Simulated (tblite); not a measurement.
# IPEA1-xTB run of BI3 (boron triiodide)

Aim: the adiabatic singlet–triplet gap of BI3 (boron triiodide) at IPEA1-xTB, from 2 runs. 

The calculation is run with tblite 0.8.0.

2 further runs of the same task are left out: 2 set aside as unsound or not needed.

### 1 The molecule

BI3: 4 atoms, total charge 0, spin state singlet. SMILES: `IB(I)I`. Geometry: relaxed at PBE0-D4/def2-TZVP. The run starts from this shape.

Bond lengths: I1–B2 2.110 Å, B2–I3 2.110 Å, B2–I4 2.110 Å. Angles: I1–B2–I3 120.0°, I1–B2–I4 120.0°, I3–B2–I4 120.0°.

### 2 A geometry optimisation at IPEA1-xTB

File molecule.sdf:

```

     RDKit          3D

  4  3  0  0  0  0  0  0  0  0999 V2000
   -1.3085   -0.2952    1.6156 I   0  0  0  0  0  0  0  0  0  0  0  0
    0.0139   -0.0151   -0.0051 B   0  0  0  0  0  0  0  0  0  0  0  0
    1.8768   -1.0063   -0.0303 I   0  0  0  0  0  0  0  0  0  0  0  0
   -0.5265    1.2563   -1.6005 I   0  0  0  0  0  0  0  0  0  0  0  0
  2  1  1  0
  3  2  1  0
  4  2  1  0
M  END
$$$$
```

File script.py:

```python
import json
import numpy as np
from ase.io import read
from tblite.ase import TBLite
from ase.units import kcal, mol as mol_
from ase.units import Debye
from ase.optimize import FIRE

mol = read("molecule.sdf")
start = mol.get_positions()

mol.calc = TBLite(
    method="IPEA1-xTB",
    multiplicity=1,
    mixer_damping=0.8,
    guess="sad",
    spin_polarization=1.0,
    verbosity=0,
)
opt = FIRE(mol, trajectory="opt.traj", logfile="-")
done = opt.run(fmax=0.01, steps=300)
print("converged:", done, "after", opt.nsteps, "steps")
print(f"Energy: {mol.get_potential_energy() / (kcal / mol_):.6f} kcal/mol")
print(f"Dipole: {np.linalg.norm(mol.get_dipole_moment()) / Debye:.4f} D")
print("Charges:", np.round(mol.get_charges(), 4))
print("Final positions (angstrom):")
for a in mol:
    print(f"{a.symbol:<2} {a.x:12.6f} {a.y:12.6f} {a.z:12.6f}")
print(f"largest displacement {np.linalg.norm(mol.positions - start, axis=1).max():.4f} angstrom")
json.dump(dict(energy=mol.get_potential_energy(), forces=mol.get_forces().tolist(), dipole=mol.get_dipole_moment().tolist(), charges=mol.get_charges().tolist(),
               symbols=mol.get_chemical_symbols(), start=start.tolist(), final=mol.positions.tolist(), success=bool(done)), open("results.json", "w"))
```

Launch:

```console
$ python script.py
```

The program printed:

```text
Step     Time          Energy          fmax
FIRE:    0 hh:mm:ss     -367.655320        0.810859
FIRE:    1 hh:mm:ss     -367.671755        0.546695
FIRE:    2 hh:mm:ss     -367.685428        0.131686
FIRE:    3 hh:mm:ss     -367.681786        0.289548
FIRE:    4 hh:mm:ss     -367.682391        0.269757
FIRE:    5 hh:mm:ss     -367.683439        0.231491
FIRE:    6 hh:mm:ss     -367.684646        0.176726
FIRE:    7 hh:mm:ss     -367.685683        0.109365
FIRE:    8 hh:mm:ss     -367.686258        0.033361
FIRE:    9 hh:mm:ss     -367.686203        0.046960
FIRE:   10 hh:mm:ss     -367.686207        0.046104
FIRE:   11 hh:mm:ss     -367.686215        0.044477
FIRE:   12 hh:mm:ss     -367.686226        0.041962
FIRE:   13 hh:mm:ss     -367.686239        0.038692
FIRE:   14 hh:mm:ss     -367.686254        0.034512
FIRE:   15 hh:mm:ss     -367.686269        0.030258
FIRE:   16 hh:mm:ss     -367.686283        0.024950
FIRE:   17 hh:mm:ss     -367.686297        0.019050
FIRE:   18 hh:mm:ss     -367.686308        0.011769
FIRE:   19 hh:mm:ss     -367.686315        0.003289
converged: True after 19 steps
Energy: -8479.047918 kcal/mol
Dipole: 0.0001 D
Charges: [-0.0002  0.0007 -0.0002 -0.0002]
Final positions (angstrom):
I     -1.324834    -0.298643     1.635573
B      0.013898    -0.015079    -0.005083
I      1.899833    -1.018564    -0.030616
I     -0.533197     1.271986    -1.620174
largest displacement 0.0261 angstrom
```

Wall time 0.62 s (1 thread of Arm Neoverse V2, shared host).

The path in brief:

```
step  energy from the first frame kept (eV)  largest force (eV/Å)
   0                                 0.0000                0.8109
   1                                -0.0164                0.5467
   2                                -0.0301                0.1317
   3                                -0.0265                0.2895
   4                                -0.0271                0.2698
   5                                -0.0281                0.2315
   6                                -0.0293                0.1767
   7                                -0.0304                0.1094
   8                                -0.0309                0.0334
   9                                -0.0309                0.0470
  10                                -0.0309                0.0461
  11                                -0.0309                0.0445
  12                                -0.0309                0.0420
  13                                -0.0309                0.0387
  14                                -0.0309                0.0345
  15                                -0.0309                0.0303
  16                                -0.0310                0.0249
  17                                -0.0310                0.0190
  18                                -0.0310                0.0118
  19                                -0.0310                0.0033
```

After the run. Bond lengths: I1–B2 2.136 Å, B2–I3 2.136 Å, B2–I4 2.136 Å. Angles: I1–B2–I3 120.0°, I1–B2–I4 120.0°, I3–B2–I4 120.0°.

### 3 The triplet at the same level

File geom.sdf:

```

     RDKit          3D

  4  3  0  0  0  0  0  0  0  0999 V2000
   -1.3085   -0.2952    1.6156 I   0  0  0  0  0  0  0  0  0  0  0  0
    0.0139   -0.0151   -0.0051 B   0  0  0  0  0  0  0  0  0  0  0  0
    1.8768   -1.0063   -0.0303 I   0  0  0  0  0  0  0  0  0  0  0  0
   -0.5265    1.2563   -1.6005 I   0  0  0  0  0  0  0  0  0  0  0  0
  2  1  1  0
  3  2  1  0
  4  2  1  0
M  END
$$$$
```

File job.py:

```python
import json
import numpy as np
from ase.io import read
from tblite.ase import TBLite
from ase.units import Debye
from ase.optimize import FIRE

atoms = read("geom.sdf")
start = atoms.get_positions()

atoms.calc = TBLite(
    method="IPEA1-xTB",
    multiplicity=3,
    mixer_damping=0.8,
    guess="sad",
    spin_polarization=1.0,
    verbosity=0,
)
opt = FIRE(atoms, trajectory="opt.traj", logfile="-")
done = opt.run(fmax=0.01, steps=300)
print("converged:", done, "after", opt.nsteps, "steps")
print(f"Potential energy: {atoms.get_potential_energy():.6f} eV")
print(f"Dipole: {np.linalg.norm(atoms.get_dipole_moment()) / Debye:.4f} D")
print("Charges:", np.round(atoms.get_charges(), 4))
print("Final positions (angstrom):")
for a in atoms:
    print(f"{a.symbol:<2} {a.x:12.6f} {a.y:12.6f} {a.z:12.6f}")
print(f"largest displacement {np.linalg.norm(atoms.positions - start, axis=1).max():.4f} angstrom")
json.dump(dict(energy=atoms.get_potential_energy(), forces=atoms.get_forces().tolist(), dipole=atoms.get_dipole_moment().tolist(), charges=atoms.get_charges().tolist(),
               symbols=atoms.get_chemical_symbols(), start=start.tolist(), final=atoms.positions.tolist(), success=bool(done)), open("results.json", "w"))
```

Launch:

```console
$ python job.py
```

The program printed:

```text
Step     Time          Energy          fmax
FIRE:    0 hh:mm:ss     -363.415541        1.701422
FIRE:    1 hh:mm:ss     -363.491101        1.275855
FIRE:    2 hh:mm:ss     -363.577222        0.678946
FIRE:    3 hh:mm:ss     -363.617189        0.059203
FIRE:    4 hh:mm:ss     -363.590228        0.536021
FIRE:    5 hh:mm:ss     -363.592340        0.515452
FIRE:    6 hh:mm:ss     -363.596242        0.474920
FIRE:    7 hh:mm:ss     -363.601336        0.415478
FIRE:    8 hh:mm:ss     -363.606828        0.338992
FIRE:    9 hh:mm:ss     -363.611850        0.247983
FIRE:   10 hh:mm:ss     -363.615594        0.146405
FIRE:   11 hh:mm:ss     -363.617458        0.055524
FIRE:   12 hh:mm:ss     -363.617133        0.103388
FIRE:   13 hh:mm:ss     -363.617159        0.105544
FIRE:   14 hh:mm:ss     -363.617211        0.109894
FIRE:   15 hh:mm:ss     -363.617289        0.116525
FIRE:   16 hh:mm:ss     -363.617394        0.125575
FIRE:   17 hh:mm:ss     -363.617529        0.137238
FIRE:   18 hh:mm:ss     -363.617696        0.151761
FIRE:   19 hh:mm:ss     -363.617901        0.169429
FIRE:   20 hh:mm:ss     -363.618184        0.193018
FIRE:   21 hh:mm:ss     -363.618586        0.224441
FIRE:   22 hh:mm:ss     -363.619182        0.266187
FIRE:   23 hh:mm:ss     -363.620108        0.321379
FIRE:   24 hh:mm:ss     -363.621619        0.393580
FIRE:   25 hh:mm:ss     -363.624188        0.485896
FIRE:   26 hh:mm:ss     -363.628676        0.598376
FIRE:   27 hh:mm:ss     -363.636571        0.722934
FIRE:   28 hh:mm:ss     -363.650155        0.838277
FIRE:   29 hh:mm:ss     -363.672276        0.914213
FIRE:   30 hh:mm:ss     -363.705465        0.929559
FIRE:   31 hh:mm:ss     -363.750742        0.882932
FIRE:   32 hh:mm:ss     -363.806622        0.781868
FIRE:   33 hh:mm:ss     -363.868335        0.628690
FIRE:   34 hh:mm:ss     -363.927131        0.414819
FIRE:   35 hh:mm:ss     -363.970158        0.206551
FIRE:   36 hh:mm:ss     -363.985039        0.182263
FIRE:   37 hh:mm:ss     -363.985597        0.160328
FIRE:   38 hh:mm:ss     -363.986454        0.118849
FIRE:   39 hh:mm:ss     -363.987206        0.062223
FIRE:   40 hh:mm:ss     -363.987494        0.005365
converged: True after 40 steps
Potential energy: -363.987494 eV
Dipole: 0.5757 D
Charges: [ 0.0258 -0.0775  0.0259  0.0258]
Final positions (angstrom):
I     -1.237794    -0.170477     1.687488
B     -0.187413    -0.387250    -0.233572
I      1.938763    -0.879513     0.045930
I     -0.457856     1.376940    -1.520146
largest displacement 0.4809 angstrom
```

Wall time 0.72 s (1 thread of Arm Neoverse V2, shared host).

The path in brief:

| step | energy from the first frame kept (eV) | largest force (eV/Å) |
| --- | --- | --- |
| 0 | 0.0000 | 1.7014 |
| 2 | -0.1617 | 0.6789 |
| 4 | -0.1747 | 0.5360 |
| 6 | -0.1807 | 0.4749 |
| 8 | -0.1913 | 0.3390 |
| 10 | -0.2001 | 0.1464 |
| 12 | -0.2016 | 0.1034 |
| 14 | -0.2017 | 0.1099 |
| 16 | -0.2019 | 0.1256 |
| 18 | -0.2022 | 0.1518 |
| 20 | -0.2026 | 0.1930 |
| 22 | -0.2036 | 0.2662 |
| 24 | -0.2061 | 0.3936 |
| 26 | -0.2131 | 0.5984 |
| 28 | -0.2346 | 0.8383 |
| 30 | -0.2899 | 0.9296 |
| 32 | -0.3911 | 0.7819 |
| 34 | -0.5116 | 0.4148 |
| 36 | -0.5695 | 0.1823 |
| 38 | -0.5709 | 0.1189 |
| 40 | -0.5720 | 0.0054 |

After the run. Bond lengths: I1–B2 2.200 Å, B2–I3 2.200 Å, B2–I4 2.200 Å. Angles: I1–B2–I3 111.9°, I1–B2–I4 111.9°, I3–B2–I4 111.9°.

### 4 Results

Level: IPEA1-xTB.

```
                                                              quantity         value
                                      singlet: total energy at the end  -13.51222 Eh
                                                singlet: dipole moment        0.00 D
                                      triplet: total energy at the end  -13.37629 Eh
                                                triplet: dipole moment        0.58 D
adiabatic energy of the triplet above the singlet (no zero-point term)      3.699 eV
```

In words: The adiabatic energy of the triplet above the singlet (no zero-point term) is 3.70 eV (85 kcal/mol). The optimisation (singlet) took 19 steps and changed the energy by -0.031 eV. The optimisation (triplet) took 40 steps and changed the energy by -0.572 eV.
